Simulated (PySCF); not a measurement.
**One shape, several levels: SbH2Br (SMILES [H][Sb]([H])[Br])**

Wanted: a comparison of 6 runs (UPBE0/STO-6G, r2SCAN/STO-6G, wB97X-V/STO-6G, CCSDT(Q)/STO-6G, QCISD(T)/STO-6G, UCCSD(T)/STO-6G) of SbH2Br. The job is set up through a Python script.

The results are computed with PySCF 2.14.0.

4 further runs of the same task are left out: 4 set aside as unsound or not needed.

## (1) The structure to begin with

The species is SbH2Br (4 atoms), meant as a singlet with charge 0. As SMILES, `[H][Sb]([H])[Br]`. The Sb1–H2 distance was set to 2.559 Å, away from the relaxed value. At this shape a bond of the SMILES string is far longer than usual.

Bond lengths: Sb1–Br4 2.495 Å, Sb1–H3 1.706 Å. Angles: H3–Sb1–Br4 89.6°.

## (2) A single-point energy at UPBE0/STO-6G (run 1)

input.py

```python
from pyscf import gto, dft

system = gto.Mole()
system.atom = '''
Sb    -0.601972     0.173941     1.365799
H      1.458040     0.123300    -0.150680
H     -1.259212     1.359371     0.330119
Br    -1.656932    -1.605969    -0.028711
'''
system.max_memory = 1860
system.verbose = 3
system.basis = 'sto-6g'
system.build()

myscf = dft.UKS(system)
myscf.xc = 'pbe0'
myscf.conv_tol = 1e-10
myscf.grids.level = 5
myscf.kernel()
if not myscf.converged:
    myscf = myscf.newton().run(myscf.mo_coeff, myscf.mo_occ)
for _ in range(3):
    mo, _, stable, _ = myscf.stability(return_status=True)
    if stable:
        break
    myscf.kernel(myscf.make_rdm1(mo, myscf.mo_occ))

etot = myscf.e_tot
print('E(%s) = %.9f' % ('PBE0', etot))
```

Command:

```bash
$ OMP_NUM_THREADS=1 python input.py
```

What it wrote:

```text
converged SCF energy = -8847.51503597325  <S^2> = 7.1054274e-14  2S+1 = 1
<class 'pyscf.dft.uks.UKS'> wavefunction has an internal instability
converged SCF energy = -8847.51725821787  <S^2> = 0.32284017  2S+1 = 1.5137241
<class 'pyscf.dft.uks.UKS'> wavefunction is stable in the internal stability analysis
E(PBE0) = -8847.517258218
```

Wall time 70 s (1 thread of Arm Neoverse V1, shared host); peak memory 0.43 GiB.

## (3) A single-point energy at r2SCAN/STO-6G (run 2)

calc.py

```python
from pyscf import gto, dft

system = gto.M(
    atom='Sb -0.601972 0.173941 1.365799; H 1.458040 0.123300 -0.150680; H -1.259212 1.359371 0.330119; Br -1.656932 -1.605969 -0.028711',
    basis='sto-6g',
    max_memory=1860,
    verbose=3,
)

ks = dft.RKS(system)
ks.xc = 'r2scan'
ks.grids.level = 5
ks.conv_tol = 1e-10
ks.kernel()
if not ks.converged:
    ks = ks.newton().run(ks.mo_coeff, ks.mo_occ)

e_final = ks.e_tot
print(f'total energy: {e_final:.8f} hartree')
```

Command:

```bash
$ OMP_NUM_THREADS=1 python calc.py
```

What it wrote:

```text
converged SCF energy = -8848.33328655918
total energy: -8848.33328656 hartree
```

It took 19 s on 1 thread of Arm Neoverse V1, shared host; peak memory 0.32 GiB.

Runs 3 to 5 aren't shown in full; the table further down has their settings and results.

## (4) The energy at UCCSD(T)/STO-6G (run 6)

job.py

```python
from pyscf import gto, scf, cc

mol = gto.M(
    atom='''
Sb    -0.601972     0.173941     1.365799
H      1.458040     0.123300    -0.150680
H     -1.259212     1.359371     0.330119
Br    -1.656932    -1.605969    -0.028711
''',
    spin=0,
    max_memory=1860,
    verbose=3,
    basis='sto-6g',
)

mf = scf.UHF(mol)
mf.conv_tol = 1e-10
mf.kernel()
if not mf.converged:
    mf = mf.newton().run(mf.mo_coeff, mf.mo_occ)
for _ in range(3):
    mo, _, stable, _ = mf.stability(return_status=True)
    if stable:
        break
    mf.kernel(mf.make_rdm1(mo, mf.mo_occ))

mycc = cc.CCSD(mf, frozen=27)
mycc.kernel()
e_t = mycc.ccsd_t()
etot = mycc.e_tot + e_t
print('Final energy', etot)
```

Command:

```bash
$ OMP_NUM_THREADS=1 python job.py
```

What it wrote:

```text
converged SCF energy = -8844.3624574187  <S^2> = 7.6873619e-11  2S+1 = 1
<class 'pyscf.scf.uhf.UHF'> wavefunction has an internal instability
converged SCF energy = -8844.40722196016  <S^2> = 0.77829346  2S+1 = 2.0280961
<class 'pyscf.scf.uhf.UHF'> wavefunction is stable in the internal stability analysis
E(UCCSD) = -8844.470012251741  E_corr = -0.06279029157850317
UCCSD(T) correction = -0.00123496194559009
Final energy -8844.471247213687
```

Run time: 6 s. Hardware: 1 thread of Arm Neoverse V1, shared host; peak memory 0.13 GiB.

## (5) All runs side by side

```csv
run,level,follow instability,nlc grid,energy (Eh),dipole moment (D) of the reference,HOMO energy (eV),LUMO energy (eV),wall time
1,UPBE0/STO-6G,yes,–,-8847.517258,1.43,-4.38,-0.24,70 s
2,r2SCAN/STO-6G,–,–,-8848.333287,1.33,-3.77,-0.69,19 s
3,wB97X-V/STO-6G,–,1,-8847.561867,1.57,-6.71,1.99,67 s
4,CCSDT(Q)/STO-6G,–,–,-8844.472240,1.93,-6.70,3.40,26 s
5,QCISD(T)/STO-6G,–,–,-8844.472076,1.93,-6.70,3.40,4.5 s
6,UCCSD(T)/STO-6G,yes,–,-8844.471247,1.95,-6.79,3.75,6 s
```

## (6) Results

```
                                           quantity           value
                                run 6: total energy  -8844.47125 Eh
        run 6: dipole moment (Hartree–Fock density)          1.95 D
         run 6: HOMO energy (Hartree–Fock orbitals)        -6.79 eV
         run 6: LUMO energy (Hartree–Fock orbitals)         3.75 eV
       run 6: HOMO–LUMO gap (Hartree–Fock orbitals)        10.54 eV
run 6: correlation energy (27 core orbitals frozen)       -64.0 mEh
                              run 6: (T) correction       -1.23 mEh
           run 6: ⟨S²⟩ of the reference determinant           0.778
                               run 6: T1 diagnostic           0.049
```

In words: Over runs 1, 2, 3 the dipole moment (its size) runs from 1.33 D (r2SCAN/STO-6G) to 1.57 D (wB97X-V/STO-6G). Over runs 1, 2, 3 the HOMO–LUMO gap runs from 3.08 eV (r2SCAN/STO-6G) to 8.71 eV (wB97X-V/STO-6G). Totals of different functionals can't be ranked against each other. In runs 1, 2, 3, 4, 5, 6 the basis is minimal, so the values are rough. In runs 1, 2, 3, 4, 5, 6 relativity is left out where basis or elements ask for it. Spin contamination of the reference: run 6 ⟨S²⟩ = 0.78, run 1 ⟨S²⟩ = 0.32. Where it is this large, the reference is a mixture of spin states, and values that rest on it are in doubt. All runs together took 3.2 min, the longest 70 s.
